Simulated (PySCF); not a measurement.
# C4H5ClFNO: a tour of settings

Aim: see how C4H5ClFNO (`NC(=O)/C(F)=C\CCl`) answers to the choice of functional, basis, grid and SCF options.

Programs: PySCF 2.14.0, with density-fitted response routines of our own. Each step states its level of theory. These are calculated values for one molecule in the gas phase, unless marked as measured. Atoms count from 0, in the outputs and in this text.

## Step 1: Starting geometry

13 atoms, charge 0, multiplicity 1; geometry from: GFN2-xTB.

Bonds of the start (Å): N0–C1 1.35, C1–O2 1.21, C1–C3 1.49, C3–F4 1.36, C3–C5 1.33, C5–C6 1.48, C6–Cl7 1.80, N0–H8 1.01, N0–H9 1.01, C5–H10 1.08, C6–H11 1.09, C6–H12 1.09.

## Step 2: Nuclear shieldings: PBE0/pcSseg-1

What the job is given:

```
{"job": {"kind": "nmr", "xc": "PBE0", "basis": "pcSseg-1", "pop": false}, "charge": 0, "multiplicity": 1}
N      2.469701    -0.107533    -0.202523
C      1.170758    -0.460096    -0.131225
O      0.801143    -1.602634     0.048493
C      0.220581     0.679681    -0.290146
F      0.819871     1.847258    -0.644387
C     -1.100823     0.675859    -0.132145
C     -1.910232    -0.494790     0.279736
Cl    -2.814489    -0.064789     1.769761
H      3.169388    -0.823634    -0.104160
H      2.757138     0.843010    -0.358724
H     -1.634308     1.606754    -0.278625
H     -2.661555    -0.735565    -0.473298
H     -1.291562    -1.363035     0.499515
```

Level: GIAO PBE0/pcSseg-1 NMR shielding, non-relativistic, gas phase.

The run is started by

```
$ OMP_NUM_THREADS=1 python probes_run.py task.json out
```

The driver reads the jobs from task.json and runs them one after another.

Log:

```text
coarse grid: 12304 points
cycle   1  E = -844.5949917896  dE =  1.320e+00  |g| = 9.320e-01  |ddm| = 3.357e+00
cycle   2  E = -843.9994022274  dE =  5.956e-01  |g| = 1.966e+00  |ddm| = 2.704e+00
cycle   3  E = -844.7513837395  dE = -7.520e-01  |g| = 2.475e-01  |ddm| = 2.096e+00
cycle   4  E = -844.7612885556  dE = -9.905e-03  |g| = 1.107e-01  |ddm| = 2.592e-01
cycle   5  E = -844.7633871414  dE = -2.099e-03  |g| = 2.266e-02  |ddm| = 8.317e-02
cycle   6  E = -844.7635036689  dE = -1.165e-04  |g| = 5.088e-03  |ddm| = 2.367e-02
cycle   7  E = -844.7635085452  dE = -4.876e-06  |g| = 1.524e-03  |ddm| = 4.921e-03
final grid: 117248 points
cycle   8  E = -844.8239352304  dE = -2.361e-05  |g| = 1.257e-02  |ddm| = 2.555e-02
cycle   9  E = -844.8238520531  dE =  8.318e-05  |g| = 2.447e-02  |ddm| = 2.670e-02
cycle  10  E = -844.8239645000  dE = -1.124e-04  |g| = 2.109e-03  |ddm| = 1.912e-02
cycle  11  E = -844.8239653033  dE = -8.033e-07  |g| = 5.899e-04  |ddm| = 2.027e-03
cycle  12  E = -844.8239653579  dE = -5.466e-08  |g| = 1.707e-04  |ddm| = 5.923e-04
cycle  13  E = -844.8239653633  dE = -5.316e-09  |g| = 5.855e-05  |ddm| = 1.705e-04
cycle  14  E = -844.8239653640  dE = -7.451e-10  |g| = 1.788e-05  |ddm| = 5.499e-05
converged SCF energy = -844.8239653640

GIAO shielding tensors (ppm)
atom      isotropic    diamagn.    paramagn.     s11        s22        s33       span
  0 N      153.201     322.036    -168.835     54.466    173.387    231.749    177.283
  1 C       23.216     245.961    -222.745    -66.946     44.196     92.398    159.344
  2 O      -61.634     402.941    -464.575   -326.990   -185.170    327.258    654.249
  3 C       27.562     252.877    -225.316    -60.314     64.609     78.390    138.704
  4 F      302.327     475.572    -173.245    236.830    327.799    342.352    105.523
  5 C       58.086     257.695    -199.609    -35.393     64.658    144.991    180.384
  6 C      142.625     244.581    -101.956    114.883    138.158    174.834     59.952
  7 Cl     832.780    1144.991    -312.211    646.309    761.028   1091.003    444.695
  8 H       26.879      29.245      -2.366     22.771     23.167     34.700     11.929
  9 H       25.788      31.758      -5.971     19.833     26.452     31.078     11.245
 10 H       25.504      30.605      -5.101     22.499     24.421     29.592      7.093
 11 H       27.568      27.452       0.115     21.667     27.026     34.010     12.343
 12 H       25.305      28.280      -2.975     18.222     23.894     33.800     15.577
```

Run time: 37 s. Hardware: 1 thread of Arm Neoverse N1, shared host; peak memory 0.75 GiB.

The references, computed at this level on geometries of the same kind, shield at (ppm): ¹H TMS 31.72, ¹³C TMS 186.9, ¹⁹F CFCl3 170.9, ¹⁵N NH3 267.7, ¹⁷O H2O 336.1, ³⁵Cl HCl 950. Their shielding less the atom's gives the shift. The references are single molecules in the gas phase, so shifts against H2O, NH3, PH3, H3PO4 or CFCl3 are not on the usual liquid scales and can be off by tens of ppm. Atoms listed in one row are averaged.

| atoms | environment | σ (ppm) | δ (ppm) | δ scaled to CDCl3 |
| --- | --- | --- | --- | --- |
| C1 | amide carbonyl carbon | 23.2 | 163.7 | 157.9 |
| C3 | α carbon of a C=C–C=O unit | 27.6 | 159.4 | 153.6 |
| C5 | β carbon of a C=C–C=O unit | 58.1 | 128.8 | 123.8 |
| C6 | allylic sp3 CH2 bonded to Cl | 142.6 | 44.3 | 41.3 |
| H10 | hydrogen on a β carbon of a C=C–C=O unit | 25.50 | 6.21 | 5.96 |
| H9 | hydrogen on an amide-type nitrogen | 25.79 | 5.93 | – |
| H11, H12 | hydrogen on an allylic sp3 CH2 bonded to Cl | 26.44 | 5.28 | 5.08 |
| H8 | hydrogen on an amide-type nitrogen | 26.88 | 4.84 | – |
| N0 | amide-type nitrogen | 153.2 | 114.5 | – |
| O2 | amide-type carbonyl oxygen | -61.6 | 397.7 | – |
| F4 | vinylic fluorine | 302.3 | -131.4 | – |
| Cl7 | chlorine bonded to C | 833 | 117 | – |

The scaled column applies a straight-line fit of computed shieldings to shifts measured in CDCl3, with any fitted terms for Cl, Br or S neighbours, and one for carbons that bear F (root-mean-square error 0.16 ppm for H, 1.9 ppm for C).

## Step 3: Nuclear shieldings: HF/aug-pcSseg-1

The job, as its differences from that of step 2:

```diff
@@ -1,2 +1,2 @@
-{"job": {"kind": "nmr", "xc": "PBE0", "basis": "pcSseg-1", "pop": false}, "charge": 0, "multiplicity": 1}
+{"job": {"kind": "nmr", "xc": "HF", "basis": "aug-pcSseg-1", "pop": true}, "charge": 0, "multiplicity": 1}
 N      2.469701    -0.107533    -0.202523
```

Method: GIAO HF/aug-pcSseg-1 NMR shielding, non-relativistic, gas phase.

Log:

```text
final grid: 117248 points
cycle   1  E = -842.3276999452  dE =  1.891e+00  |g| = 9.793e-01  |ddm| = 6.914e+00
cycle   2  E = -842.4583493431  dE = -1.306e-01  |g| = 7.500e-01  |ddm| = 2.734e+00
cycle   3  E = -842.5604954498  dE = -1.021e-01  |g| = 9.866e-02  |ddm| = 1.324e+00
cycle   4  E = -842.5636775987  dE = -3.182e-03  |g| = 4.057e-02  |ddm| = 3.073e-01
cycle   5  E = -842.5642033654  dE = -5.258e-04  |g| = 1.115e-02  |ddm| = 1.228e-01
cycle   6  E = -842.5642793281  dE = -7.596e-05  |g| = 5.424e-03  |ddm| = 4.263e-02
cycle   7  E = -842.5642978373  dE = -1.851e-05  |g| = 2.001e-03  |ddm| = 2.620e-02
cycle   8  E = -842.5643005002  dE = -2.663e-06  |g| = 6.377e-04  |ddm| = 9.972e-03
cycle   9  E = -842.5643007639  dE = -2.637e-07  |g| = 1.810e-04  |ddm| = 3.443e-03
cycle  10  E = -842.5643007844  dE = -2.043e-08  |g| = 6.537e-05  |ddm| = 8.842e-04
cycle  11  E = -842.5643007872  dE = -2.835e-09  |g| = 2.300e-05  |ddm| = 2.823e-04
cycle  12  E = -842.5643007876  dE = -4.002e-10  |g| = 8.851e-06  |ddm| = 1.059e-04
converged SCF energy = -842.5643007876

GIAO shielding tensors (ppm)
atom      isotropic    diamagn.    paramagn.     s11        s22        s33       span
  0 N      166.153     310.426    -144.272     68.777    186.458    243.226    174.449
  1 C       20.513     231.900    -211.387    -79.150     35.107    105.583    184.733
  2 O      -32.639     378.107    -410.746   -269.384   -182.977    354.444    623.828
  3 C       36.182     232.586    -196.404    -68.913     84.823     92.636    161.549
  4 F      358.051     476.321    -118.269    324.642    367.632    381.879     57.237
  5 C       57.576     249.417    -191.841    -53.002     70.161    155.568    208.570
  6 C      154.112     253.749     -99.636    130.649    147.297    184.391     53.742
  7 Cl     900.360    1146.597    -246.238    748.731    851.420   1100.927    352.196
  8 H       26.717      34.119      -7.403     21.854     23.616     34.680     12.826
  9 H       25.941      34.625      -8.684     19.605     26.768     31.450     11.844
 10 H       25.518      25.202       0.316     22.538     24.231     29.784      7.245
 11 H       28.169      22.348       5.820     22.314     27.282     34.910     12.596
 12 H       25.650      22.767       2.883     18.407     23.891     34.651     16.244
```

It took 42 s on 1 thread of Arm Neoverse N1, shared host; peak memory 1 GiB.

Key values: δ C1 173.3, C3 157.6, C5 136.2, C6 39.7, H10 6.57, H9 6.15 ppm.

## Step 4: Indirect couplings: PBE0/6-31++G**

The job, as its differences from that of step 3:

```diff
@@ -1,2 +1,2 @@
-{"job": {"kind": "nmr", "xc": "HF", "basis": "aug-pcSseg-1", "pop": true}, "charge": 0, "multiplicity": 1}
+{"job": {"kind": "j", "xc": "PBE0", "basis": "6-31++G**", "scf": {"aux": "def2-universal-jkfit"}}, "charge": 0, "multiplicity": 1}
 N      2.469701    -0.107533    -0.202523
```

With the program's defaults for keys left out, this is: PBE0/6-31++G** indirect spin-spin coupling, non-relativistic, gas phase.

Log:

```text
final grid: 117248 points
cycle   1  E = -844.7189291678  dE =  1.334e+00  |g| = 8.868e-01  |ddm| = 5.320e+00
cycle   2  E = -844.1189480311  dE =  6.000e-01  |g| = 1.924e+00  |ddm| = 1.116e+01
cycle   3  E = -844.8709072659  dE = -7.520e-01  |g| = 2.285e-01  |ddm| = 9.093e+00
cycle   4  E = -844.8796873850  dE = -8.780e-03  |g| = 1.074e-01  |ddm| = 5.944e-01
cycle   5  E = -844.8818428860  dE = -2.156e-03  |g| = 2.078e-02  |ddm| = 2.413e-01
cycle   6  E = -844.8819481601  dE = -1.053e-04  |g| = 4.648e-03  |ddm| = 9.255e-02
cycle   7  E = -844.8819526013  dE = -4.441e-06  |g| = 1.507e-03  |ddm| = 2.921e-02
cycle   8  E = -844.8819530908  dE = -4.896e-07  |g| = 4.900e-04  |ddm| = 5.132e-03
cycle   9  E = -844.8819531398  dE = -4.893e-08  |g| = 1.775e-04  |ddm| = 2.711e-03
cycle  10  E = -844.8819531470  dE = -7.212e-09  |g| = 6.611e-05  |ddm| = 8.135e-04
cycle  11  E = -844.8819531480  dE = -9.804e-10  |g| = 2.147e-05  |ddm| = 3.244e-04
converged SCF energy = -844.8819531480

Indirect spin-spin couplings (Hz)
  i      j    bonds     total        FC       PSO       DSO        SD
  0 N    1 C    1    -25.951   -28.731     2.945    -0.129    -0.036
  0 N    2 O    2      1.445     2.894    -2.287    -0.017     0.855
  0 N    3 C    2     -6.792    -6.823    -0.055    -0.017     0.103
  0 N    4 F    3      4.104     3.197     0.748    -0.051     0.211
  0 N    5 C    3     -1.173    -0.702    -0.290     0.032    -0.213
  0 N    6 C    4      0.166     0.157    -0.018     0.020     0.007
  0 N    8 H    1    -93.978   -91.589    -1.848    -0.345    -0.196
  0 N    9 H    1    -92.788   -90.450    -1.751    -0.375    -0.213
  0 N   10 H    4     -1.069    -1.060    -0.149     0.139     0.001
  1 C    2 O    1      7.536    -3.246    10.919    -0.137         -
  1 C    3 C    1     91.288    92.616    -1.743     0.415         -
  1 C    4 F    2     25.270    26.736    -2.571     0.165     0.939
  1 C    5 C    2      4.171     3.898     0.238     0.036         -
  1 C    6 C    3      0.126     0.129    -0.052     0.049         -
  1 C    8 H    2     -0.439     0.799    -0.804    -0.434         -
  1 C    9 H    2      3.148     4.376    -0.813    -0.416         -
  1 C   10 H    3      6.200     6.290     0.241    -0.331         -
  1 C   11 H    4     -1.517    -1.448     0.061    -0.131         -
  1 C   12 H    4     -0.197    -0.077    -0.427     0.307         -
  2 O    3 C    2     -2.958    -2.700    -0.256    -0.003         -
  2 O    4 F    3     -1.197    -0.607    -1.484     0.222     0.672
  2 O    5 C    3     -1.115    -0.769    -0.345    -0.001         -
  2 O    6 C    4     -3.796    -3.884     0.125    -0.036         -
  2 O    8 H    3      1.853     0.321     1.470     0.063         -
  2 O    9 H    3      0.109    -1.465     1.141     0.433         -
  2 O   10 H    4      0.654     0.674    -0.228     0.208         -
  2 O   11 H    5     -0.319    -0.359     0.011     0.030         -
  2 O   12 H    5      1.526     1.468     0.470    -0.412         -
  3 C    4 F    1   -229.997  -229.914    -1.934     1.098     0.754
  3 C    5 C    1    109.806   117.273    -7.780     0.312         -
  3 C    6 C    2      2.850     2.824    -0.015     0.042         -
  3 C    8 H    3      4.993     5.184     0.344    -0.535         -
  3 C    9 H    3     -0.305    -0.312    -0.144     0.150         -
  3 C   10 H    2    -10.416    -8.891    -1.383    -0.142         -
  3 C   11 H    3      9.913     9.994     0.111    -0.192         -
  3 C   12 H    3      3.239     3.278    -0.327     0.288         -
  4 F    5 C    2     28.211    33.730   -16.049    -0.074    10.604
  4 F    6 C    3      6.734     6.127    -0.035    -0.244     0.886
  4 F    8 H    4      2.792     2.748     1.726    -1.873     0.191
  4 F    9 H    4     -0.750    -0.632    -2.485     2.080     0.287
  4 F   10 H    3     12.077    15.988    -3.408     0.329    -0.831
  4 F   11 H    4      7.733     7.570     0.969    -1.021     0.214
  4 F   12 H    4     -3.219    -1.523    -0.581    -1.056    -0.058
  5 C    6 C    1     60.549    61.648    -1.376     0.277         -
  5 C    8 H    4      0.180     0.211     0.394    -0.425         -
  5 C    9 H    4     -0.292    -0.312     0.328    -0.309         -
  5 C   10 H    1    175.087   174.077    -0.068     1.078         -
  5 C   11 H    2     -8.257    -8.225    -0.037     0.005         -
  5 C   12 H    2     -4.488    -4.222    -0.297     0.031         -
  6 C    8 H    5      0.150     0.208     0.185    -0.243         -
  6 C    9 H    5      0.280     0.345     0.174    -0.240         -
  6 C   10 H    2     -3.169    -3.028    -0.038    -0.103         -
  6 C   11 H    1    164.460   163.373     0.095     0.991         -
  6 C   12 H    1    171.330   170.326    -0.063     1.068         -
  8 H    9 H    2      0.767     1.711     4.725    -5.669         -
  8 H   10 H    5      0.652     1.137     1.156    -1.641         -
  8 H   11 H    6     -0.571    -0.255     0.759    -1.075         -
  8 H   12 H    6     -0.225    -0.025     0.605    -0.805         -
  9 H   10 H    5     -0.177     0.114     0.801    -1.092         -
  9 H   11 H    6     -0.493    -0.163     0.763    -1.093         -
  9 H   12 H    6     -0.380    -0.072     0.782    -1.090         -
 10 H   11 H    3      5.215     5.090     0.475    -0.351         -
 10 H   12 H    3     10.645    11.457     1.706    -2.518         -
 11 H   12 H    2    -14.557   -14.493     1.772    -1.836         -
```

Run time: 69 s. Hardware: 1 thread of Arm Neoverse N1, shared host; peak memory 0.81 GiB.

The basis is not made for couplings: without tight functions at the nuclei these values are rough.

Couplings of 1 Hz or more, nine at most for each number of bonds, with means over like pairs (isotopes 13C, 19F, 1H, 15N, 17O):

| pair | bonds | J (Hz) | Fermi contact (Hz) | dihedral (°) |
| --- | --- | --- | --- | --- |
| C3–F4 | 1 | -230.0 | -229.9 | – |
| C5–H10 | 1 | 175.1 | 174.1 | – |
| C6–H11 | 1 | 167.9 | 166.8 | – |
| C3–C5 | 1 | 109.8 | 117.3 | – |
| N0–H8 | 1 | -94.0 | -91.6 | – |
| N0–H9 | 1 | -92.8 | -90.5 | – |
| C1–C3 | 1 | 91.3 | 92.6 | – |
| C5–C6 | 1 | 60.5 | 61.6 | – |
| N0–C1 | 1 | -26.0 | -28.7 | – |
| F4–C5 | 2 | 28.2 | 33.7 | – |
| C1–F4 | 2 | 25.3 | 26.7 | – |
| H11–H12 | 2 | -14.6 | -14.5 | – |
| C3–H10 | 2 | -10.4 | -8.9 | – |
| N0–C3 | 2 | -6.8 | -6.8 | – |
| C5–H11 | 2 | -6.4 | -6.2 | – |
| C1–C5 | 2 | 4.2 | 3.9 | – |
| C6–H10 | 2 | -3.2 | -3.0 | – |
| C1–H9 | 2 | 3.1 | 4.4 | – |
| F4–H10 | 3 | 12.1 | 16.0 | -1 |
| H10–H11 | 3 | 7.9 | 8.3 | – |
| F4–C6 | 3 | 6.7 | 6.1 | -179 |
| C3–H11 | 3 | 6.6 | 6.6 | – |
| C1–H10 | 3 | 6.2 | 6.3 | 179 |
| C3–H8 | 3 | 5.0 | 5.2 | -180 |
| N0–F4 | 3 | 4.1 | 3.2 | 8 |
| O2–H8 | 3 | 1.9 | 0.3 | 0 |
| O2–F4 | 3 | -1.2 | -0.6 | -172 |
| O2–C6 | 4 | -3.8 | -3.9 | – |
| F4–H8 | 4 | 2.8 | 2.7 | – |
| F4–H11 | 4 | 2.3 | 3.0 | – |
| N0–H10 | 4 | -1.1 | -1.1 | – |

The spin-dipole term was solved for some atoms only; pairs without it lack that part.

The response was solved for the nuclei of C, F, H, N alone, so couplings that need other nuclei can be missing.

Quadrupole couplings from the field gradients of the same density:

| atom | isotope | eQq/h (MHz) | η |
| --- | --- | --- | --- |
| Cl7 | 35Cl | -70.2 | 0.03 |
| O2 | 17O | 8.771 | 0.24 |
| N0 | 14N | -3.950 | 0.11 |

Shifts (PBE0/pcSseg-1, unscaled) and these couplings together give the proton spectrum at 400 MHz below. Couplings to quadrupolar nuclei are left out.

¹H NMR δ 6.21 (dt, J = 12.1, 7.9 Hz, 1H), 5.93 (br, 1H), 5.28 (dd, J = 7.9, 2.3 Hz, 2H), 4.84 (br, 1H). The letters are first-order; like nuclei with unlike couplings give more lines.

## Step 5: Shielding tensors: BHandHLYP/pcSseg-1

The job, as its differences from that of step 4:

```diff
@@ -1,2 +1,2 @@
-{"job": {"kind": "j", "xc": "PBE0", "basis": "6-31++G**", "scf": {"aux": "def2-universal-jkfit"}}, "charge": 0, "multiplicity": 1}
+{"job": {"kind": "nmr", "xc": "BHandHLYP", "basis": "pcSseg-1", "pop": true}, "charge": 0, "multiplicity": 1}
 N      2.469701    -0.107533    -0.202523
```

Level: GIAO BHandHLYP/pcSseg-1 NMR shielding, non-relativistic, gas phase.

Log:

```text
coarse grid: 12304 points
cycle   1  E = -844.9522914446  dE =  1.504e+00  |g| = 9.519e-01  |ddm| = 3.312e+00
cycle   2  E = -844.7421357929  dE =  2.102e-01  |g| = 1.461e+00  |ddm| = 2.035e+00
cycle   3  E = -845.1332370605  dE = -3.911e-01  |g| = 1.441e-01  |ddm| = 1.365e+00
cycle   4  E = -845.1363239611  dE = -3.087e-03  |g| = 7.957e-02  |ddm| = 1.628e-01
cycle   5  E = -845.1374847682  dE = -1.161e-03  |g| = 9.639e-03  |ddm| = 6.160e-02
cycle   6  E = -845.1375080751  dE = -2.331e-05  |g| = 4.313e-03  |ddm| = 1.347e-02
cycle   7  E = -845.1375122559  dE = -4.181e-06  |g| = 1.322e-03  |ddm| = 5.058e-03
final grid: 117248 points
cycle   8  E = -845.1826600286  dE = -1.638e-05  |g| = 3.916e-03  |ddm| = 1.329e-02
cycle   9  E = -845.1826590018  dE =  1.027e-06  |g| = 4.761e-03  |ddm| = 5.874e-03
cycle  10  E = -845.1826631563  dE = -4.154e-06  |g| = 4.898e-04  |ddm| = 3.325e-03
cycle  11  E = -845.1826631944  dE = -3.815e-08  |g| = 2.434e-04  |ddm| = 5.095e-04
cycle  12  E = -845.1826632054  dE = -1.094e-08  |g| = 7.062e-05  |ddm| = 2.863e-04
cycle  13  E = -845.1826632065  dE = -1.138e-09  |g| = 2.172e-05  |ddm| = 7.001e-05
cycle  14  E = -845.1826632066  dE = -1.235e-10  |g| = 7.986e-06  |ddm| = 2.966e-05
converged SCF energy = -845.1826632066

GIAO shielding tensors (ppm)
atom      isotropic    diamagn.    paramagn.     s11        s22        s33       span
  0 N      156.146     322.042    -165.896     55.992    174.455    237.991    181.999
  1 C       17.907     244.774    -226.867    -78.261     37.404     94.579    172.841
  2 O      -60.855     403.547    -464.402   -320.585   -196.446    334.466    655.052
  3 C       26.399     253.050    -226.652    -69.935     68.498     80.633    150.568
  4 F      327.039     476.743    -149.704    273.044    352.133    355.940     82.896
  5 C       53.323     257.495    -204.173    -47.921     62.375    145.514    193.435
  6 C      143.611     243.448     -99.837    117.299    138.262    175.272     57.973
  7 Cl     851.845    1145.190    -293.345    669.800    789.029   1096.706    426.906
  8 H       26.944      29.112      -2.168     22.614     23.172     35.047     12.433
  9 H       25.985      31.626      -5.641     19.872     26.699     31.385     11.513
 10 H       25.553      30.591      -5.038     22.481     24.356     29.821      7.340
 11 H       27.809      27.509       0.301     21.903     27.201     34.325     12.422
 12 H       25.533      28.244      -2.711     18.467     24.101     34.030     15.563
```

It took 40 s on 1 thread of Arm Neoverse N1, shared host; peak memory 0.75 GiB.

Key values: δ C1 168.7, C3 160.2, C5 133.3, C6 43.0, H10 6.34, H9 5.91 ppm.

(Continued in part 2 of 2.)
